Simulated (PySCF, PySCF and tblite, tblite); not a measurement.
# C5H8OSe: conformers and averaged spectra, part 2 of 3

PySCF and tblite. Atoms count from 0. The steps go on from the part before.

## Step 7: Shieldings, conformer 3: B97-2/pcSseg-1

Job settings and geometry (Å):

```
{"job": {"xc": "B97-2", "basis": "pcSseg-1", "kind": "nmr", "pop": false}, "charge": 0, "multiplicity": 1}
Se     2.698619     0.261637     0.464727
C      0.918395     0.031604    -0.390309
C      0.006258     1.213719    -0.041441
C     -1.423744     0.654310    -0.072672
C     -1.238197    -0.799946     0.309072
O     -0.382462    -1.022841     1.390956
C      0.164812    -1.174120     0.113627
H      3.279881    -0.914090    -0.150231
H      1.090215    -0.057930    -1.466469
H      0.234525     1.548875     0.973300
H      0.145539     2.052335    -0.721394
H     -1.849605     0.703669    -1.076431
H     -2.081290     1.182822     0.615951
H     -2.055192    -1.501031     0.190163
H      0.487831    -2.171024    -0.160761
```

What it wrote:

```text
coarse grid: 58192 points
cycle   1  E = -2672.2580448224  dE =  1.344e-01  |g| = 8.114e-01  |ddm| = 3.649e+00
cycle   2  E = -2672.1483547926  dE =  1.097e-01  |g| = 1.008e+00  |ddm| = 1.481e+00
cycle   3  E = -2672.3243719742  dE = -1.760e-01  |g| = 2.519e-01  |ddm| = 1.175e+00
cycle   4  E = -2672.3346622282  dE = -1.029e-02  |g| = 5.624e-02  |ddm| = 1.999e-01
cycle   5  E = -2672.3351987132  dE = -5.365e-04  |g| = 1.917e-02  |ddm| = 6.623e-02
cycle   6  E = -2672.3352885967  dE = -8.988e-05  |g| = 4.380e-03  |ddm| = 2.398e-02
cycle   7  E = -2672.3352931435  dE = -4.547e-06  |g| = 1.446e-03  |ddm| = 5.437e-03
final grid: 123304 points
cycle   8  E = -2672.3352095146  dE =  3.987e-07  |g| = 1.977e-03  |ddm| = 3.920e-03
cycle   9  E = -2672.3352083416  dE =  1.173e-06  |g| = 2.919e-03  |ddm| = 4.584e-03
cycle  10  E = -2672.3352104604  dE = -2.119e-06  |g| = 1.971e-04  |ddm| = 2.845e-03
cycle  11  E = -2672.3352104703  dE = -9.849e-09  |g| = 2.449e-05  |ddm| = 2.058e-04
cycle  12  E = -2672.3352104704  dE = -7.503e-11  |g| = 9.516e-06  |ddm| = 2.251e-05
converged SCF energy = -2672.3352104704

GIAO shielding tensors (ppm)
atom      isotropic    diamagn.    paramagn.     s11        s22        s33       span
  0 Se    1784.579    2998.094   -1213.515   1396.071   1590.081   2367.586    971.515
  1 C      139.482     244.277    -104.795    117.612    145.356    155.478     37.866
  2 C      157.920     245.400     -87.479    132.597    158.897    182.267     49.670
  3 C      155.066     246.284     -91.218    136.362    159.096    169.739     33.377
  4 C      129.286     251.878    -122.592     88.295    123.916    175.647     87.352
  5 O      306.403     397.183     -90.780    167.592    366.311    385.307    217.715
  6 C      127.520     249.169    -121.649     87.296    114.171    181.094     93.798
  7 H       29.804      29.823      -0.020     20.148     26.265     42.998     22.851
  8 H       28.488      30.601      -2.113     22.185     28.907     34.372     12.187
  9 H       30.344      29.626       0.718     25.015     30.345     35.672     10.657
 10 H       30.038      29.105       0.933     24.293     28.833     36.987     12.694
 11 H       30.329      29.666       0.663     25.657     27.483     37.847     12.190
 12 H       29.757      28.582       1.175     25.569     26.793     36.908     11.339
 13 H       28.601      30.474      -1.873     22.003     25.972     37.827     15.824
 14 H       28.934      31.286      -2.353     22.553     26.490     37.758     15.205
```

Run time: 16 s. Hardware: 1 thread of AMD EPYC 9B45, shared host; peak memory 1.1 GiB.

Key values: HOMO -6.19 eV, LUMO 0.13 eV; dipole 2.93 D.

## Step 8: Single-point energy, conformer 3: B3LYP/def2-SVP

Changed since step 7:

```diff
@@ -1,2 +1,2 @@
-{"job": {"xc": "B97-2", "basis": "pcSseg-1", "kind": "nmr", "pop": false}, "charge": 0, "multiplicity": 1}
+{"job": {"xc": "B3LYP", "basis": "def2-SVP", "kind": "sp"}, "charge": 0, "multiplicity": 1}
 Se     2.698619     0.261637     0.464727
```

What it wrote:

```text
coarse grid: 58192 points
cycle   1  E = -2671.5369200340  dE =  1.983e-01  |g| = 6.196e-01  |ddm| = 4.242e+00
cycle   2  E = -2671.4004250757  dE =  1.365e-01  |g| = 1.045e+00  |ddm| = 2.410e+00
cycle   3  E = -2671.6156320113  dE = -2.152e-01  |g| = 1.056e-01  |ddm| = 1.752e+00
cycle   4  E = -2671.6175246434  dE = -1.893e-03  |g| = 4.730e-02  |ddm| = 1.607e-01
cycle   5  E = -2671.6180569072  dE = -5.323e-04  |g| = 1.129e-02  |ddm| = 6.835e-02
cycle   6  E = -2671.6180856866  dE = -2.878e-05  |g| = 4.910e-03  |ddm| = 2.064e-02
cycle   7  E = -2671.6180916212  dE = -5.935e-06  |g| = 4.696e-04  |ddm| = 5.785e-03
final grid: 123304 points
cycle   8  E = -2671.6180417368  dE = -4.489e-08  |g| = 5.439e-04  |ddm| = 3.540e-03
cycle   9  E = -2671.6180416589  dE =  7.792e-08  |g| = 7.813e-04  |ddm| = 1.661e-03
cycle  10  E = -2671.6180418106  dE = -1.517e-07  |g| = 6.140e-05  |ddm| = 9.683e-04
cycle  11  E = -2671.6180418117  dE = -1.067e-09  |g| = 1.574e-05  |ddm| = 1.078e-04
cycle  12  E = -2671.6180418118  dE = -3.729e-11  |g| = 3.091e-06  |ddm| = 1.876e-05
converged SCF energy = -2671.6180418118
```

It took 6 s on 1 thread of AMD EPYC 9B45, shared host; peak memory 0.73 GiB.

Key values: HOMO -6.05 eV, LUMO 0.14 eV; dipole 2.73 D.

## Step 9: Couplings, conformer 1: B3LYP/6-31G*+pcJ-1

Job settings and geometry (Å):

```
{"job": {"xc": "B3LYP", "basis": {"default": "6-31G*", "H": "pcJ-1"}, "nuclei": ["H", "F", "P", "Si", "B"], "kind": "j"}, "charge": 0, "multiplicity": 1}
Se     2.477697     0.537893    -1.160828
C      0.520968     0.308312    -0.948483
C     -0.058446     1.170561     0.182769
C     -1.222960     0.360588     0.772497
C     -0.831626    -1.076374     0.499805
O      0.501594    -1.396067     0.782645
C      0.185170    -1.107409    -0.551308
H      2.777532    -0.139245     0.077340
H      0.087479     0.545492    -1.923442
H      0.701937     1.311390     0.952372
H     -0.369669     2.150589    -0.173071
H     -2.159509     0.570630     0.253152
H     -1.357264     0.558822     1.834991
H     -1.552758    -1.871710     0.642196
H      0.295440    -1.915482    -1.262548
```

What it wrote:

```text
coarse grid: 58192 points
cycle   1  E = -2671.7373040112  dE =  2.650e-01  |g| = 6.265e-01  |ddm| = 3.610e+00
cycle   2  E = -2671.6106546901  dE =  1.266e-01  |g| = 1.028e+00  |ddm| = 1.546e+00
cycle   3  E = -2671.8172331125  dE = -2.066e-01  |g| = 1.205e-01  |ddm| = 1.075e+00
cycle   4  E = -2671.8200155989  dE = -2.782e-03  |g| = 4.563e-02  |ddm| = 1.546e-01
cycle   5  E = -2671.8204985277  dE = -4.829e-04  |g| = 1.267e-02  |ddm| = 5.811e-02
cycle   6  E = -2671.8205360463  dE = -3.752e-05  |g| = 5.478e-03  |ddm| = 2.115e-02
cycle   7  E = -2671.8205432411  dE = -7.195e-06  |g| = 5.936e-04  |ddm| = 5.861e-03
final grid: 123304 points
cycle   8  E = -2671.8204394474  dE = -4.068e-08  |g| = 6.956e-04  |ddm| = 2.578e-03
cycle   9  E = -2671.8204393255  dE =  1.219e-07  |g| = 9.783e-04  |ddm| = 1.911e-03
cycle  10  E = -2671.8204395777  dE = -2.522e-07  |g| = 8.740e-05  |ddm| = 1.091e-03
cycle  11  E = -2671.8204395798  dE = -2.082e-09  |g| = 2.405e-05  |ddm| = 1.266e-04
cycle  12  E = -2671.8204395799  dE = -8.822e-11  |g| = 4.716e-06  |ddm| = 2.222e-05
converged SCF energy = -2671.8204395799

Indirect spin-spin couplings (Hz)
  i      j    bonds     total        FC       PSO       DSO        SD
  7 H    8 H    3      8.412    10.681     1.339    -3.608         -
  7 H    9 H    4      1.119    -0.406    -1.219     2.744         -
  7 H   10 H    4     -0.758    -0.114     0.672    -1.315         -
  7 H   12 H    5      0.207    -0.005     0.284    -0.072         -
  8 H    9 H    3      9.487     9.916     1.565    -1.994         -
  8 H   10 H    3      9.613     8.945    -0.182     0.850         -
  8 H   12 H    4     -0.620    -0.238     1.268    -1.650         -
  8 H   13 H    4     -0.266    -0.023     0.913    -1.156         -
  8 H   14 H    3      2.171     1.675     0.141     0.355         -
  9 H   10 H    2    -14.025   -14.208     1.696    -1.513         -
  9 H   11 H    3     10.746    11.329     1.668    -2.252         -
  9 H   12 H    3      9.656     9.182    -0.300     0.775         -
  9 H   13 H    4     -0.637    -0.193     1.307    -1.751         -
  9 H   14 H    4     -0.707    -0.191     1.337    -1.853         -
 10 H   11 H    3      9.528     9.254    -0.074     0.348         -
 10 H   12 H    3      0.422     0.639     0.833    -1.050         -
 11 H   12 H    2    -13.573   -13.345     1.908    -2.136         -
 11 H   13 H    3      1.657     1.622     0.253    -0.218         -
 11 H   14 H    4     -0.238     0.070     0.862    -1.170         -
 12 H   13 H    3      0.588     0.775     0.666    -0.853         -
 12 H   14 H    4     -0.438     0.148     1.490    -2.075         -
 13 H   14 H    3      2.383     2.405     0.421    -0.443         -
```

Run time: 28 s. Hardware: 1 thread of AMD EPYC 9B45, shared host; peak memory 0.93 GiB.

Key values: HOMO -6.05 eV, LUMO 0.14 eV; dipole 2.66 D.

## Step 10: Couplings, conformer 2: B3LYP/6-31G*+pcJ-1

Job settings and geometry (Å):

```
{"job": {"xc": "B3LYP", "basis": {"default": "6-31G*", "H": "pcJ-1"}, "nuclei": ["H", "F", "P", "Si", "B"], "kind": "j"}, "charge": 0, "multiplicity": 1}
Se     2.562822     1.020306     0.000596
C      0.840465     0.180563     0.527438
C      0.373629    -0.896994    -0.458527
C     -1.161366    -0.867046    -0.403105
C     -1.470354     0.574603    -0.054837
O     -0.733519     1.527230    -0.765052
C     -0.273896     1.197284     0.514252
H      3.333103    -0.189979     0.223436
H      0.973790    -0.204470     1.542356
H      0.697459    -0.621617    -1.463083
H      0.782136    -1.876917    -0.217901
H     -1.545510    -1.509779     0.391206
H     -1.607323    -1.170073    -1.349234
H     -2.474581     0.861608     0.231617
H     -0.301267     1.983269     1.258926
```

What it wrote:

```text
coarse grid: 58192 points
cycle   1  E = -2671.7316591512  dE =  2.626e-01  |g| = 6.373e-01  |ddm| = 3.625e+00
cycle   2  E = -2671.5934426876  dE =  1.382e-01  |g| = 1.057e+00  |ddm| = 1.637e+00
cycle   3  E = -2671.8158294004  dE = -2.224e-01  |g| = 1.179e-01  |ddm| = 1.142e+00
cycle   4  E = -2671.8182871519  dE = -2.458e-03  |g| = 4.819e-02  |ddm| = 1.441e-01
cycle   5  E = -2671.8188234264  dE = -5.363e-04  |g| = 1.249e-02  |ddm| = 6.036e-02
cycle   6  E = -2671.8188589697  dE = -3.554e-05  |g| = 5.396e-03  |ddm| = 2.099e-02
cycle   7  E = -2671.8188661853  dE = -7.216e-06  |g| = 5.061e-04  |ddm| = 5.853e-03
final grid: 123304 points
cycle   8  E = -2671.8188622303  dE = -2.168e-08  |g| = 5.969e-04  |ddm| = 2.090e-03
cycle   9  E = -2671.8188621389  dE =  9.147e-08  |g| = 8.592e-04  |ddm| = 1.640e-03
cycle  10  E = -2671.8188623259  dE = -1.870e-07  |g| = 7.038e-05  |ddm| = 9.081e-04
cycle  11  E = -2671.8188623273  dE = -1.352e-09  |g| = 2.104e-05  |ddm| = 1.136e-04
cycle  12  E = -2671.8188623274  dE = -7.731e-11  |g| = 2.975e-06  |ddm| = 1.868e-05
converged SCF energy = -2671.8188623274

Indirect spin-spin couplings (Hz)
  i      j    bonds     total        FC       PSO       DSO        SD
  7 H    8 H    3      4.416     3.734    -0.265     0.946         -
  7 H   10 H    4      0.900    -0.152    -0.567     1.619         -
  7 H   11 H    5     -0.205    -0.009     0.469    -0.665         -
  7 H   13 H    5     -0.282     0.540     0.854    -1.676         -
  7 H   14 H    4     -2.014    -0.293     0.816    -2.537         -
  8 H    9 H    3      9.588    10.033     1.608    -2.053         -
  8 H   10 H    3      8.979     8.355    -0.149     0.773         -
  8 H   12 H    4     -0.537    -0.162     1.262    -1.637         -
  8 H   13 H    4     -0.215     0.008     0.873    -1.096         -
  8 H   14 H    3      2.039     1.549     0.123     0.367         -
  9 H   10 H    2    -13.454   -13.620     1.707    -1.541         -
  9 H   11 H    3     10.969    11.563     1.690    -2.283         -
  9 H   12 H    3      9.470     9.014    -0.271     0.727         -
  9 H   13 H    4     -0.707    -0.261     1.315    -1.760         -
  9 H   14 H    4     -0.782    -0.284     1.328    -1.826         -
 10 H   11 H    3      9.034     8.769    -0.056     0.321         -
 10 H   12 H    3      0.371     0.571     0.801    -1.001         -
 11 H   12 H    2    -13.435   -13.205     1.912    -2.142         -
 11 H   13 H    3      1.600     1.572     0.259    -0.231         -
 11 H   14 H    4     -0.249     0.058     0.865    -1.172         -
 12 H   13 H    3      0.526     0.716     0.669    -0.858         -
 12 H   14 H    4     -0.529     0.055     1.492    -2.076         -
 13 H   14 H    3      2.488     2.503     0.420    -0.435         -
```

Wall time 29 s (1 thread of AMD EPYC 9B45, shared host); peak memory 0.93 GiB.

In short: HOMO -6.10 eV, LUMO 0.02 eV; dipole 3.05 D.

## Step 11: Couplings, conformer 3: B3LYP/6-31G*+pcJ-1

Job settings and geometry (Å):

```
{"job": {"xc": "B3LYP", "basis": {"default": "6-31G*", "H": "pcJ-1"}, "nuclei": ["H", "F", "P", "Si", "B"], "kind": "j"}, "charge": 0, "multiplicity": 1}
Se     2.698619     0.261637     0.464727
C      0.918395     0.031604    -0.390309
C      0.006258     1.213719    -0.041441
C     -1.423744     0.654310    -0.072672
C     -1.238197    -0.799946     0.309072
O     -0.382462    -1.022841     1.390956
C      0.164812    -1.174120     0.113627
H      3.279881    -0.914090    -0.150231
H      1.090215    -0.057930    -1.466469
H      0.234525     1.548875     0.973300
H      0.145539     2.052335    -0.721394
H     -1.849605     0.703669    -1.076431
H     -2.081290     1.182822     0.615951
H     -2.055192    -1.501031     0.190163
H      0.487831    -2.171024    -0.160761
```

What it wrote:

```text
coarse grid: 58192 points
cycle   1  E = -2671.7319422107  dE =  2.637e-01  |g| = 6.367e-01  |ddm| = 3.621e+00
cycle   2  E = -2671.5912961120  dE =  1.406e-01  |g| = 1.062e+00  |ddm| = 1.659e+00
cycle   3  E = -2671.8161049680  dE = -2.248e-01  |g| = 1.160e-01  |ddm| = 1.153e+00
cycle   4  E = -2671.8184430269  dE = -2.338e-03  |g| = 4.892e-02  |ddm| = 1.437e-01
cycle   5  E = -2671.8189987916  dE = -5.558e-04  |g| = 1.238e-02  |ddm| = 6.074e-02
cycle   6  E = -2671.8190338139  dE = -3.502e-05  |g| = 5.218e-03  |ddm| = 2.004e-02
cycle   7  E = -2671.8190405413  dE = -6.727e-06  |g| = 5.117e-04  |ddm| = 5.635e-03
final grid: 123304 points
cycle   8  E = -2671.8189753728  dE = -4.430e-08  |g| = 5.895e-04  |ddm| = 2.238e-03
cycle   9  E = -2671.8189752786  dE =  9.424e-08  |g| = 8.541e-04  |ddm| = 1.511e-03
cycle  10  E = -2671.8189754610  dE = -1.824e-07  |g| = 6.291e-05  |ddm| = 8.820e-04
cycle  11  E = -2671.8189754622  dE = -1.154e-09  |g| = 1.968e-05  |ddm| = 1.061e-04
cycle  12  E = -2671.8189754622  dE = -6.912e-11  |g| = 2.854e-06  |ddm| = 1.854e-05
converged SCF energy = -2671.8189754622

Indirect spin-spin couplings (Hz)
  i      j    bonds     total        FC       PSO       DSO        SD
  7 H    8 H    3      3.423     2.675    -0.285     1.033         -
  7 H    9 H    4     -1.596     1.037     0.869    -3.501         -
  7 H   10 H    4     -2.001    -0.440     0.763    -2.324         -
  7 H   11 H    5     -0.424     0.160     0.611    -1.195         -
  7 H   12 H    5     -0.684     0.208     0.803    -1.695         -
  7 H   13 H    5     -0.414    -0.041     0.662    -1.035         -
  7 H   14 H    4      1.070    -0.048    -0.641     1.759         -
  8 H    9 H    3     10.753    11.201     1.601    -2.049         -
  8 H   10 H    3      9.038     8.398    -0.162     0.802         -
  8 H   12 H    4     -0.723    -0.348     1.262    -1.637         -
  8 H   13 H    4     -0.282    -0.063     0.869    -1.088         -
  8 H   14 H    3      2.008     1.536     0.142     0.330         -
  9 H   10 H    2    -13.290   -13.503     1.698    -1.485         -
  9 H   11 H    3     10.727    11.308     1.681    -2.262         -
  9 H   12 H    3      9.476     9.002    -0.278     0.752         -
  9 H   13 H    4     -0.692    -0.250     1.312    -1.754         -
  9 H   14 H    4     -0.738    -0.239     1.315    -1.815         -
 10 H   11 H    3      9.111     8.839    -0.053     0.325         -
 10 H   12 H    3      0.364     0.559     0.808    -1.004         -
 11 H   12 H    2    -13.449   -13.218     1.910    -2.141         -
 11 H   13 H    3      1.597     1.568     0.254    -0.225         -
 11 H   14 H    4     -0.266     0.049     0.870    -1.185         -
 12 H   13 H    3      0.534     0.726     0.674    -0.865         -
 12 H   14 H    4     -0.511     0.079     1.488    -2.078         -
 13 H   14 H    3      2.360     2.385     0.414    -0.439         -
```

Run time: 27 s. Hardware: 1 thread of AMD EPYC 9B45, shared host; peak memory 0.92 GiB.

This run: HOMO -6.10 eV, LUMO -0.02 eV; dipole 2.93 D.

(Continued in part 3 of 3.)
